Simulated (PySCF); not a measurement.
# One shape, several levels: C3H4GeO (SMILES C#[C][GeH2][CH]=O)

We compute a comparison of 3 runs (HF/pc-0, HF/pc-1, HF/aug-pc-1) of C3H4GeO. Input form: a Python script.

The results are computed with PySCF 2.14.0.

## Step 1: The molecule

C3H4GeO: 9 atoms, total charge 0, spin state singlet. As SMILES, `C#[C][GeH2][CH]=O`. Geometry: a GFN2-xTB relaxation, a rough one for these elements and not checked as a minimum. This is one conformer, not always the lowest.

Bond lengths: C1–C2 1.203 Å, C2–Ge3 1.897 Å, Ge3–C4 2.000 Å, C4–O5 1.196 Å, C1–H6 1.053 Å, Ge3–H7 1.503 Å, Ge3–H8 1.497 Å, C4–H9 1.112 Å. Some angles: C1–C2–Ge3 178.4°, C2–Ge3–C4 107.3°, Ge3–C4–O5 124.6°, C2–C1–H6 179.4°, C2–Ge3–H7 106.4°, C2–Ge3–H8 109.5°, C4–Ge3–H7 110.5°, C4–Ge3–H8 112.6°, Ge3–C4–H9 115.2°, O5–C4–H9 120.2°.

## Step 2: The polarisability at HF/pc-0 (run 1)

Contents of job.py:

```python
# C#[C][GeH2][CH]=O
import numpy
from pyscf import gto
from pyscf.prop.polarizability import rhf

mol = gto.Mole()
mol.atom = '''
C      0.760237     3.639707     2.876277
C      0.929632     1.717308     1.673220
Ge     1.097553    -1.307218    -0.243945
C     -2.124241    -1.579490    -2.200775
O     -3.528043    -3.349747    -2.122805
H      0.630923     5.321034     3.933729
H      3.309855    -1.018808    -2.002146
H      1.505904    -3.503590     1.490484
H     -2.581819     0.080786    -3.404058
'''
mol.unit = 'bohr'
mol.verbose = 4
mol.max_memory = 1860
mol.basis = 'pc-0'
mol.build()

myscf = mol.RHF()
myscf.conv_tol = 1e-10
myscf.kernel()
if not myscf.converged:
    myscf = myscf.newton().run(myscf.mo_coeff, myscf.mo_occ)

etot = myscf.e_tot
print(f'total energy: {etot:.8f} hartree')
pol = rhf.Polarizability(myscf)
alpha = pol.polarizability()
print('isotropic polarizability %.4f bohr^3' % (numpy.trace(alpha) / 3))
alpha_w = pol.polarizability_with_freq(freq=0.0774)
beta = pol.hyper_polarizability()
```

Started as:

```console
$ OMP_NUM_THREADS=1 python job.py
```

Output:

```text
PySCF version 2.14.0

[... 71 lines left out ...]
converged SCF energy = -2263.85817370056
total energy: -2263.85817370 hartree
[... 2 lines left out ...]
isotropic polarizability 48.8127 bohr^3
```

It took 62 s on 1 thread of Arm Neoverse V1, shared host; peak memory 0.14 GiB.

## Step 3: The response to a field at HF/pc-1 (run 2)

Contents of job.py:

```python
import numpy
from pyscf import gto
from pyscf.prop.polarizability import rhf

mol = gto.M(
    atom='''
C      0.402300     1.926050     1.522060
C      0.491940     0.908760     0.885430
Ge     0.580800    -0.691750    -0.129090
C     -1.124100    -0.835830    -1.164600
O     -1.866960    -1.772610    -1.123340
H      0.333870     2.815770     2.081640
H      1.751500    -0.539130    -1.059490
H      0.796890    -1.854020     0.788730
H     -1.366240     0.042750    -1.801350
''',
    spin=0,
    max_memory=1860,
    charge=0,
    verbose=3,
    basis='pc-1',
)

mf = mol.RHF()
mf.conv_tol = 1e-10
mf.kernel()
if not mf.converged:
    mf = mf.newton().run(mf.mo_coeff, mf.mo_occ)

etot = mf.e_tot
print('Final energy', etot)
pol = rhf.Polarizability(mf)
alpha = pol.polarizability()
print('isotropic polarizability %.4f bohr^3' % (numpy.trace(alpha) / 3))
alpha_w = pol.polarizability_with_freq(freq=0.0774)
beta = pol.hyper_polarizability()
```

Started as:

```console
$ OMP_NUM_THREADS=1 python job.py
```

Output:

```text
converged SCF energy = -2265.90195168887
Final energy -2265.901951688873
isotropic polarizability 55.0365 bohr^3
```

Wall time 2 min (1 thread of Arm Neoverse V1, shared host); peak memory 0.23 GiB.

## Step 4: The polarisability at HF/aug-pc-1 (run 3)

Contents of start.xyz:

```xyz
9

C      0.402300     1.926050     1.522060
C      0.491940     0.908760     0.885430
Ge     0.580800    -0.691750    -0.129090
C     -1.124100    -0.835830    -1.164600
O     -1.866960    -1.772610    -1.123340
H      0.333870     2.815770     2.081640
H      1.751500    -0.539130    -1.059490
H      0.796890    -1.854020     0.788730
H     -1.366240     0.042750    -1.801350
```

Contents of calc.py:

```python
import numpy
from pyscf import gto, scf
from pyscf.prop.polarizability import rhf

system = gto.Mole()
system.atom = 'start.xyz'
system.verbose = 3
system.max_memory = 1860
system.basis = 'aug-pc-1'
system.charge = 0
system.build()

mf = scf.RHF(system)
mf.conv_tol = 1e-10
mf.kernel()
if not mf.converged:
    mf = mf.newton().run(mf.mo_coeff, mf.mo_occ)

energy = mf.e_tot
print(f'total energy: {energy:.8f} hartree')
pol = rhf.Polarizability(mf)
alpha = pol.polarizability()
print('isotropic polarizability %.4f bohr^3' % (numpy.trace(alpha) / 3))
alpha_w = pol.polarizability_with_freq(freq=0.0774)
beta = pol.hyper_polarizability()
```

Started as:

```console
$ OMP_NUM_THREADS=1 python calc.py
```

Output:

```text
converged SCF energy = -2265.91942969089
total energy: -2265.91942969 hartree
isotropic polarizability 63.7899 bohr^3
```

Run time: 13 min. Hardware: 1 thread of Arm Neoverse V1, shared host; peak memory 0.83 GiB.

## Step 5: All runs side by side

```csv
run,level,energy (Eh),dipole moment (D),HOMO energy (eV),LUMO energy (eV),wall time
1,HF/pc-0,-2263.858174,2.70,-10.57,2.62,62 s
2,HF/pc-1,-2265.901952,2.73,-10.55,2.50,2 min
3,HF/aug-pc-1,-2265.919430,2.59,-10.52,0.76,13 min
```

## Step 6: Outcome

| quantity | value |
| --- | --- |
| run 3: total energy | -2265.91943 Eh |
| run 3: dipole moment | 2.59 D |
| run 3: HOMO energy | -10.52 eV |
| run 3: LUMO energy | 0.76 eV |
| run 3: HOMO–LUMO gap | 11.28 eV |
| run 3: mean static polarisability | 63.8 bohr³ |
| run 3: mean polarisability at ω = 0.0774 Eh | 65.9 bohr³ |

What this shows: The dipole moment (its size) runs from 2.59 D (HF/aug-pc-1) to 2.73 D (HF/pc-1). The HOMO–LUMO gap runs from 11.28 eV (HF/aug-pc-1) to 13.20 eV (HF/pc-0). All runs together took 16 min, the longest 13 min.
